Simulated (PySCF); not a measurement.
**[Ra(H2O)9]2+: forces at shaken geometries**

Aim: move all atoms of relaxed [Ra(H2O)9]2+ at random and read energies and forces. The structure is generated, not taken from experiment.

The runs use PySCF 2.14.0; BP86, Ra CRENBL with ECP78, O def2-SVP, H def2-SVP; scalar-relativistic core potentials, no spin–orbit coupling.

### Step 1. The system as given

28 atoms, charge 2, spin multiplicity 1.

Bond lengths: Ra1–O2 2.971 Å, Ra1–O5 2.971 Å, Ra1–O8 2.971 Å, Ra1–O11 2.971 Å, Ra1–O14 2.971 Å, Ra1–O17 2.971 Å, Ra1–O20 2.902 Å, Ra1–O23 2.902 Å, Ra1–O26 2.902 Å, O2–H3 0.978 Å, O2–H4 0.978 Å, O5–H6 0.978 Å, O5–H7 0.978 Å, O8–H9 0.978 Å, O8–H10 0.978 Å, O11–H12 0.978 Å, O11–H13 0.978 Å, O14–H15 0.978 Å and more. Angles: O2–Ra1–O5 75.5°, O2–Ra1–O8 75.5°, O2–Ra1–O11 90.0°, O2–Ra1–O14 138.6°, O2–Ra1–O17 138.6°, O2–Ra1–O20 69.3°, O2–Ra1–O23 135.0°, O2–Ra1–O26 69.3°, O5–Ra1–O8 75.5°, O5–Ra1–O11 138.6°, O5–Ra1–O14 90.0°, O5–Ra1–O17 138.6°, O5–Ra1–O20 69.3°, O5–Ra1–O23 69.3°, O5–Ra1–O26 135.0°, O8–Ra1–O11 138.6°, O8–Ra1–O14 138.6°, O8–Ra1–O17 90.0° and more.

Coordinates:

```
Ra    0.00000    0.00000    0.00000
O     2.10021   -0.00002    2.10157
H     2.07968   -0.00002    3.07900
H     3.05754   -0.00002    1.90130
O    -1.05009    1.81884    2.10157
H    -1.03983    1.80107    3.07900
H    -1.52875    2.64792    1.90130
O    -1.05012   -1.81883    2.10157
H    -1.03986   -1.80105    3.07900
H    -1.52879   -2.64790    1.90130
O     2.10021   -0.00002   -2.10157
H     3.05754   -0.00002   -1.90130
H     2.07968   -0.00002   -3.07900
O    -1.05009    1.81884   -2.10157
H    -1.52875    2.64792   -1.90130
H    -1.03983    1.80107   -3.07900
O    -1.05012   -1.81883   -2.10157
H    -1.52879   -2.64790   -1.90130
H    -1.03986   -1.80105   -3.07900
O     1.45115    2.51342    0.00000
H     1.75216    3.03477    0.76986
H     1.75216    3.03477   -0.76986
O    -2.90226    0.00002    0.00000
H    -3.50427    0.00003    0.76986
H    -3.50427    0.00003   -0.76986
O     1.45111   -2.51344    0.00000
H     1.75211   -3.03480    0.76986
H     1.75211   -3.03480   -0.76986
```

Formal oxidation states: Ra +2. An earlier session relaxed this geometry at BP86, Ra CRENBL with ECP78, O def2-SVP, H def2-SVP (singlet, point group D3h).

Its energy there is -711.206820 Eh.

### Step 2. Atoms moved at random, σ = 0.1 Å

Input file run.py (the lines that set the calculation):

```python
mol = gto.M(atom='''
Ra    -0.08962     0.08996    -0.02182
O      1.97702    -0.19654     2.09282
H      2.12568    -0.01202     3.19487
H      3.27480     0.13767     2.01528
O     -0.93521     1.95826     2.18436
H     -1.01497     1.95656     2.96072
H     -1.62921     2.62339     1.77990
O     -1.13540    -1.72297     2.19534
H     -0.98660    -1.84593     2.98806
H     -1.46311    -2.76818     2.02602
O      2.00418    -0.00002    -2.21422
H      2.98021     0.00892    -1.98971
H      2.01071    -0.01384    -2.76348
O     -1.08161     1.97277    -2.03082
H     -1.66939     2.64532    -1.98568
H     -1.04122     1.98170    -3.00264
O     -1.16432    -1.78534    -2.13404
H     -1.40267    -2.82945    -2.04486
H     -1.13550    -2.04754    -3.28272
O      1.58457     2.42246     0.12491
H      1.71142     3.08603     0.69602
H      1.84356     3.06133    -0.89295
O     -2.92916    -0.02347     0.01063
H     -3.32248     0.04124     0.72726
H     -3.43665    -0.03819    -0.79524
O      1.37843    -2.46428     0.06898
H      1.70591    -3.08115     0.95386
H      1.84064    -3.15670    -0.86082''',
    basis={'Ra': 'CRENBL', 'O': 'def2-SVP', 'H': 'def2-SVP'},
    ecp={'Ra': 'CRENBL'},
    charge=2, spin=0)
mf = dft.RKS(mol, xc='B88,P86')
mf.grids.atom_grid = (50, 194)
mf = mf.density_fit()  # fitting sets: Ra AutoAux, O def2-universal-JKFIT, H def2-universal-JKFIT
mf.conv_tol = 1e-08; mf.max_cycle = 55
mf.kernel(dm0)  # dm0: the density of the relaxed state
```

Run with:

```console
$ OMP_NUM_THREADS=4 python run.py
```

Standard output:

```text
init E= -709.766650225947
  HOMO = -0.572974155267957  LUMO = -0.507038926758845  gap/eV = 1.79419
cycle= 1 E= -710.169096782384  delta_E= -0.402  |g|= 0.798  |ddm|= 1.97
  HOMO = -0.325089741428698  LUMO = -0.252492885865237  gap/eV = 1.97546
cycle= 2 E= -709.573990897192  delta_E= 0.595  |g|= 1.85  |ddm|=  2.1
  HOMO = -0.480919895306269  LUMO = -0.299005503997982  gap/eV = 4.95014
cycle= 3 E= -710.282793191137  delta_E= -0.709  |g|= 0.284  |ddm|= 1.49
  HOMO = -0.467868875501392  LUMO = -0.300547559093577  gap/eV = 4.55304
cycle= 4 E= -710.297235990704  delta_E= -0.0144  |g|= 0.132  |ddm|= 0.31
  HOMO = -0.471480490463514  LUMO = -0.304725879103408  gap/eV = 4.53762
cycle= 5 E= -710.300398988643  delta_E= -0.00316  |g|= 0.0365  |ddm|= 0.11
  HOMO = -0.472920581481941  LUMO = -0.304137852697941  gap/eV = 4.59281
cycle= 6 E= -710.300615968398  delta_E= -0.000217  |g|= 0.0172  |ddm|= 0.0399
  HOMO = -0.472213159534237  LUMO = -0.304281154244478  gap/eV = 4.56966
cycle= 7 E= -710.300668630997  delta_E= -5.27e-05  |g|= 0.00401  |ddm|= 0.014
  HOMO = -0.472457396332552  LUMO = -0.304303275010032  gap/eV = 4.57571
cycle= 8 E= -710.300671851057  delta_E= -3.22e-06  |g|= 0.00156  |ddm|= 0.00402
  HOMO = -0.472425260649566  LUMO = -0.304367432771731  gap/eV = 4.57309
cycle= 9 E= -710.300672182715  delta_E= -3.32e-07  |g|= 0.000443  |ddm|= 0.00147
  HOMO = -0.472465297716193  LUMO = -0.304383689949287  gap/eV = 4.57373
cycle= 10 E= -710.300672223073  delta_E= -4.04e-08  |g|= 0.00019  |ddm|= 0.000454
  HOMO = -0.472465500193955  LUMO = -0.30438549011744  gap/eV = 4.57369
cycle= 11 E= -710.30067222992  delta_E= -6.85e-09  |g|= 4.03e-05  |ddm|= 0.000172
  HOMO = -0.472469887564833  LUMO = -0.304387018108745  gap/eV = 4.57377
Extra cycle  E= -710.300672228909  delta_E= 1.01e-09  |g|= 8.25e-05  |ddm|= 0.000104
converged SCF energy = -710.300672228909
```

Run time: 20 s. Hardware: 4 threads of Arm Neoverse V2, shared host.

It gives: E = -710.300672 Eh (+24.658 eV from the relaxed state), HOMO -12.86 eV, LUMO -8.28 eV, Mulliken charge on Ra1 +0.72 e, largest force component 121.101 eV/Å. 

| atom | Fx | Fy | Fz (eV/Å) |
| --- | --- | --- | --- |
| Ra1 | 0.415 | -0.397 | 0.207 |
| O2 | 6.364 | 2.161 | 4.085 |
| H3 | -1.201 | -0.798 | -3.822 |
| H4 | -5.230 | -1.412 | -0.288 |
| O5 | 0.328 | 1.433 | -21.244 |
| H6 | -2.184 | 0.166 | 19.705 |
| H7 | 1.772 | -1.586 | 1.438 |
| O8 | -3.862 | -2.414 | -14.095 |
| H9 | 2.874 | -1.228 | 14.083 |
| H10 | 0.972 | 3.767 | -0.087 |
| O11 | 0.828 | 3.117 | 120.924 |
| H12 | -1.290 | -0.008 | 0.261 |
| H13 | 0.409 | -3.087 | -121.101 |
| O14 | 3.036 | -3.519 | -0.799 |
| H15 | -3.731 | 4.240 | 1.298 |
| H16 | 0.656 | -0.698 | -0.536 |
| O17 | -0.716 | -4.817 | -5.045 |
| H18 | 0.560 | 2.922 | 0.893 |
| H19 | 0.122 | 2.017 | 4.218 |
| O20 | 0.291 | -1.678 | -8.838 |
| H21 | 0.856 | 4.634 | 4.439 |
| H22 | -1.126 | -2.916 | 4.331 |
| O23 | 8.192 | -0.902 | -10.780 |
| H24 | -7.196 | 0.936 | 11.154 |
| H25 | -1.110 | -0.039 | -0.327 |
| O26 | 3.079 | -5.163 | -0.806 |
| H27 | -1.138 | 2.320 | -3.435 |
| H28 | -1.971 | 2.948 | 4.166 |

### Step 3. Atoms moved at random, σ = 0.15 Å

Input file run.py (the lines that set the calculation):

```python
mol = gto.M(atom='''
Ra    -0.02439     0.11023    -0.30332
O      1.91460    -0.09903     2.26315
H      2.18938     0.05417     2.83882
H      3.01894    -0.06087     1.86622
O     -0.86941     1.99207     2.04984
H     -0.88571     1.88904     3.16444
H     -1.43340     2.57357     2.05076
O     -0.77317    -1.65409     2.21879
H     -0.89318    -1.74191     3.06188
H     -1.52317    -2.72509     2.30271
O      1.94268     0.01284    -2.22402
H      3.10897     0.16559    -2.15028
H      2.02518    -0.12571    -3.02334
O     -1.19778     1.69705    -2.26014
H     -1.35062     2.43324    -1.91944
H     -1.15105     1.61996    -3.07245
O     -0.76124    -1.73287    -1.94957
H     -1.68489    -2.55217    -2.00849
H     -0.93641    -2.03591    -3.07123
O      1.22903     2.57913    -0.02423
H      1.91118     2.92673     0.87378
H      1.79845     3.18522    -0.88494
O     -3.11428     0.16035     0.10035
H     -3.33507     0.05074     0.93488
H     -3.73080     0.07008    -0.96093
O      1.30225    -2.50157    -0.08207
H      1.65614    -3.25658     0.71077
H      1.56779    -3.03422    -0.50195''',
    basis={'Ra': 'CRENBL', 'O': 'def2-SVP', 'H': 'def2-SVP'},
    ecp={'Ra': 'CRENBL'},
    charge=2, spin=0)
mf = dft.RKS(mol, xc='B88,P86')
mf.grids.atom_grid = (50, 194)
mf = mf.density_fit()  # fitting sets: Ra AutoAux, O def2-universal-JKFIT, H def2-universal-JKFIT
mf.conv_tol = 1e-08; mf.max_cycle = 55
mf.kernel(dm0)  # dm0: the density of the relaxed state
```

Run with:

```console
$ OMP_NUM_THREADS=4 python run.py
```

Standard output:

```text
init E= -709.503130594659
  HOMO = -0.661911938942023  LUMO = -0.54086617746859  gap/eV = 3.29382
cycle= 1 E= -710.159811481496  delta_E= -0.657  |g|= 0.962  |ddm|=  2.2
  HOMO = -0.348094282749692  LUMO = -0.264622507714304  gap/eV = 2.27138
cycle= 2 E= -709.412878987681  delta_E= 0.747  |g|= 2.12  |ddm|= 2.39
  HOMO = -0.474007676246314  LUMO = -0.309477040600097  gap/eV = 4.47711
cycle= 3 E= -710.328389884392  delta_E= -0.916  |g|= 0.293  |ddm|= 1.75
  HOMO = -0.473579695214562  LUMO = -0.309713150176204  gap/eV = 4.45904
cycle= 4 E= -710.343752153672  delta_E= -0.0154  |g|= 0.13  |ddm|= 0.325
  HOMO = -0.470145693549024  LUMO = -0.313792426528455  gap/eV = 4.25459
cycle= 5 E= -710.346878938563  delta_E= -0.00313  |g|= 0.0313  |ddm|= 0.118
  HOMO = -0.472196505092204  LUMO = -0.312918974829874  gap/eV = 4.33416
cycle= 6 E= -710.347027147971  delta_E= -0.000148  |g|= 0.0168  |ddm|= 0.0365
  HOMO = -0.471915431630746  LUMO = -0.313255958845055  gap/eV = 4.31734
cycle= 7 E= -710.347082048552  delta_E= -5.49e-05  |g|= 0.00282  |ddm|= 0.0132
  HOMO = -0.471873801325493  LUMO = -0.313292557746937  gap/eV = 4.31522
cycle= 8 E= -710.347083443712  delta_E= -1.4e-06  |g|= 0.00138  |ddm|= 0.00438
  HOMO = -0.471965661478224  LUMO = -0.313319854860485  gap/eV = 4.31697
cycle= 9 E= -710.347083782279  delta_E= -3.39e-07  |g|= 0.00044  |ddm|= 0.00132
  HOMO = -0.471960089329641  LUMO = -0.31333337134965  gap/eV = 4.31645
cycle= 10 E= -710.347083824174  delta_E= -4.19e-08  |g|= 7.45e-05  |ddm|= 0.000599
  HOMO = -0.47196559197998  LUMO = -0.313334252660507  gap/eV = 4.31658
cycle= 11 E= -710.347083825172  delta_E= -9.98e-10  |g|= 3.44e-05  |ddm|= 9.23e-05
  HOMO = -0.471962548108444  LUMO = -0.313334696411228  gap/eV = 4.31648
Extra cycle  E= -710.347083824144  delta_E= 1.03e-09  |g|= 7.89e-05  |ddm|= 9.07e-05
converged SCF energy = -710.347083824144
```

Run time: 20 s. Hardware: 4 threads of Arm Neoverse V2, shared host.

It gives: E = -710.347084 Eh (+23.395 eV from the relaxed state), HOMO -12.84 eV, LUMO -8.53 eV, Mulliken charge on Ra1 +0.71 e, largest force component 50.260 eV/Å. 

| atom | Fx | Fy | Fz (eV/Å) |
| --- | --- | --- | --- |
| Ra1 | -0.156 | 0.041 | 2.159 |
| O2 | -16.380 | -12.298 | -50.260 |
| H3 | 20.912 | 12.892 | 49.732 |
| H4 | -4.460 | -0.542 | 0.346 |
| O5 | 9.914 | -10.985 | 4.938 |
| H6 | 0.562 | -0.139 | -4.076 |
| H7 | -10.523 | 11.046 | -0.952 |
| O8 | -2.751 | -4.515 | -8.338 |
| H9 | -0.200 | 0.637 | 9.778 |
| H10 | 2.835 | 3.934 | -1.588 |
| O11 | 4.692 | 3.157 | 13.488 |
| H12 | -4.649 | -0.479 | 0.544 |
| H13 | 0.285 | -2.667 | -14.371 |
| O14 | 1.790 | -10.556 | 8.879 |
| H15 | -2.484 | 11.410 | 4.304 |
| H16 | 0.527 | -0.494 | -13.497 |
| O17 | -5.555 | -5.873 | -6.166 |
| H18 | 3.335 | 3.088 | 1.743 |
| H19 | 1.805 | 2.001 | 3.538 |
| O20 | 5.509 | 4.137 | -0.060 |
| H21 | -2.982 | -1.399 | -3.673 |
| H22 | -2.398 | -2.484 | 3.618 |
| O23 | 2.146 | 1.102 | -12.614 |
| H24 | -3.688 | -1.310 | 6.605 |
| H25 | 1.842 | 0.219 | 5.927 |
| O26 | -8.882 | 17.838 | 21.843 |
| H27 | -1.776 | 3.728 | -1.134 |
| H28 | 10.729 | -21.489 | -20.713 |

### Step 4. Atoms moved at random, σ = 0.15 Å

Input file run.py (the lines that set the calculation):

```python
mol = gto.M(atom='''
Ra     0.09101     0.06965     0.11428
O      2.20350     0.04834     1.77287
H      1.96102     0.11158     3.03778
H      3.14103     0.03093     1.94672
O     -1.15584     1.77803     1.82922
H     -1.15987     1.72689     3.12503
H     -1.63561     2.93550     1.84286
O     -1.20955    -1.96957     2.05486
H     -1.35684    -1.73291     3.04356
H     -1.47187    -2.57610     1.74979
O      2.05177     0.36678    -2.07801
H      2.81699    -0.16683    -1.95206
H      1.96549     0.12951    -3.27362
O     -1.14533     1.96656    -2.22791
H     -1.55149     2.54075    -1.84990
H     -1.24804     1.75884    -2.81890
O     -0.85646    -1.76897    -2.16959
H     -1.57814    -2.84308    -1.82666
H     -0.92362    -1.93142    -3.09945
O      1.73063     2.49515     0.26242
H      1.85538     2.93232     1.04594
H      1.69363     2.74725    -0.79893
O     -2.80543     0.04146     0.07856
H     -3.52805    -0.06083     0.76180
H     -3.37042    -0.12099    -0.60564
O      1.56650    -2.61814    -0.01908
H      2.07010    -2.81246     0.85255
H      1.84952    -3.07826    -0.79848''',
    basis={'Ra': 'CRENBL', 'O': 'def2-SVP', 'H': 'def2-SVP'},
    ecp={'Ra': 'CRENBL'},
    charge=2, spin=0)
mf = dft.RKS(mol, xc='B88,P86')
mf.grids.atom_grid = (50, 194)
mf = mf.density_fit()  # fitting sets: Ra AutoAux, O def2-universal-JKFIT, H def2-universal-JKFIT
mf.conv_tol = 1e-08; mf.max_cycle = 55
mf.kernel(dm0)  # dm0: the density of the relaxed state
```

Run with:

```console
$ OMP_NUM_THREADS=4 python run.py
```

Standard output:

```text
init E= -709.549718778603
  HOMO = -0.656407552030528  LUMO = -0.570973837178858  gap/eV = 2.32477
cycle= 1 E= -710.294024161565  delta_E= -0.744  |g|= 0.992  |ddm|= 2.21
  HOMO = -0.322354113852924  LUMO = -0.265587741650955  gap/eV = 1.54469
cycle= 2 E= -709.309994691769  delta_E= 0.984  |g|= 2.34  |ddm|= 2.63
  HOMO = -0.475100484329028  LUMO = -0.32247897831698  gap/eV = 4.15304
cycle= 3 E= -710.474637998086  delta_E= -1.16  |g|= 0.324  |ddm|= 1.94
  HOMO = -0.486003098383568  LUMO = -0.322755248692253  gap/eV = 4.44220
cycle= 4 E= -710.491693889093  delta_E= -0.0171  |g|= 0.172  |ddm|= 0.396
  HOMO = -0.479984472018195  LUMO = -0.327262963641389  gap/eV = 4.15576
cycle= 5 E= -710.49695553124  delta_E= -0.00526  |g|= 0.0488  |ddm|= 0.162
  HOMO = -0.479657723960385  LUMO = -0.326728161251666  gap/eV = 4.16143
cycle= 6 E= -710.497342745052  delta_E= -0.000387  |g|= 0.0248  |ddm|= 0.0585
  HOMO = -0.481390853622795  LUMO = -0.326679121369323  gap/eV = 4.20992
cycle= 7 E= -710.497456222206  delta_E= -0.000113  |g|= 0.00487  |ddm|= 0.0213
  HOMO = -0.481142836404184  LUMO = -0.326758962686785  gap/eV = 4.20100
cycle= 8 E= -710.497459966052  delta_E= -3.74e-06  |g|= 0.00196  |ddm|= 0.00504
  HOMO = -0.481132715874235  LUMO = -0.326820062024942  gap/eV = 4.19906
cycle= 9 E= -710.4974606254  delta_E= -6.59e-07  |g|= 0.00084  |ddm|= 0.00201
  HOMO = -0.481189368166199  LUMO = -0.326830106083085  gap/eV = 4.20033
cycle= 10 E= -710.497460743711  delta_E= -1.18e-07  |g|= 0.000222  |ddm|= 0.000743
  HOMO = -0.481187242691257  LUMO = -0.326833775885312  gap/eV = 4.20017
cycle= 11 E= -710.497460744346  delta_E= -6.35e-10  |g|= 7.19e-05  |ddm|= 0.000288
  HOMO = -0.48119125597634  LUMO = -0.326834618250277  gap/eV = 4.20026
Extra cycle  E= -710.497460749286  delta_E= -4.94e-09  |g|= 0.000164  |ddm|= 0.000182
converged SCF energy = -710.497460749286
```

Run time: 21 s. Hardware: 4 threads of Arm Neoverse V2, shared host.

Result: E = -710.497461 Eh (+19.303 eV from the relaxed state), HOMO -13.09 eV, LUMO -8.89 eV, Mulliken charge on Ra1 +0.66 e, largest force component 59.632 eV/Å. 

| atom | Fx | Fy | Fz (eV/Å) |
| --- | --- | --- | --- |
| Ra1 | -0.290 | -0.492 | -0.994 |
| O2 | -1.946 | 0.095 | 6.260 |
| H3 | 0.742 | -0.295 | -5.288 |
| H4 | 1.666 | 0.015 | -0.352 |
| O5 | -2.182 | 5.090 | 6.161 |
| H6 | 0.033 | 0.137 | -5.417 |
| H7 | 2.029 | -4.914 | -0.277 |
| O8 | 11.918 | 27.873 | 14.320 |
| H9 | -0.144 | -1.573 | -2.530 |
| H10 | -11.638 | -26.203 | -11.785 |
| O11 | -2.079 | -0.082 | -5.606 |
| H12 | 1.952 | -1.074 | 0.599 |
| H13 | 0.152 | 1.252 | 5.104 |
| O14 | 19.487 | 8.655 | 53.148 |
| H15 | -8.464 | 11.509 | 6.681 |
| H16 | -10.977 | -20.218 | -59.632 |
| O17 | -3.034 | -4.261 | 3.382 |
| H18 | 3.057 | 4.504 | -1.351 |
| H19 | -0.039 | -0.158 | -1.937 |
| O20 | -1.572 | -3.822 | -7.439 |
| H21 | 0.853 | 3.378 | 2.573 |
| H22 | 0.666 | 0.440 | 4.510 |
| O23 | 1.102 | 0.443 | 4.111 |
| H24 | 1.187 | 0.295 | 0.281 |
| H25 | -2.389 | -0.778 | -4.563 |
| O26 | -0.444 | 1.546 | 2.973 |
| H27 | -0.605 | -0.212 | -2.370 |
| H28 | 0.961 | -1.152 | -0.565 |

### Step 5. The displacements side by side

| σ (Å) | energy rise (eV) | harmonic estimate −½ F·u (eV) | largest force component (eV/Å) |
| --- | --- | --- | --- |
| 0.1 | 24.658 | 35.111 | 121.10 |
| 0.15 | 19.303 | 20.112 | 59.63 |
| 0.15 | 23.395 | 21.740 | 50.26 |

Every displacement raises the energy. The bases are small and lack diffuse functions. Spin–orbit coupling is left out.
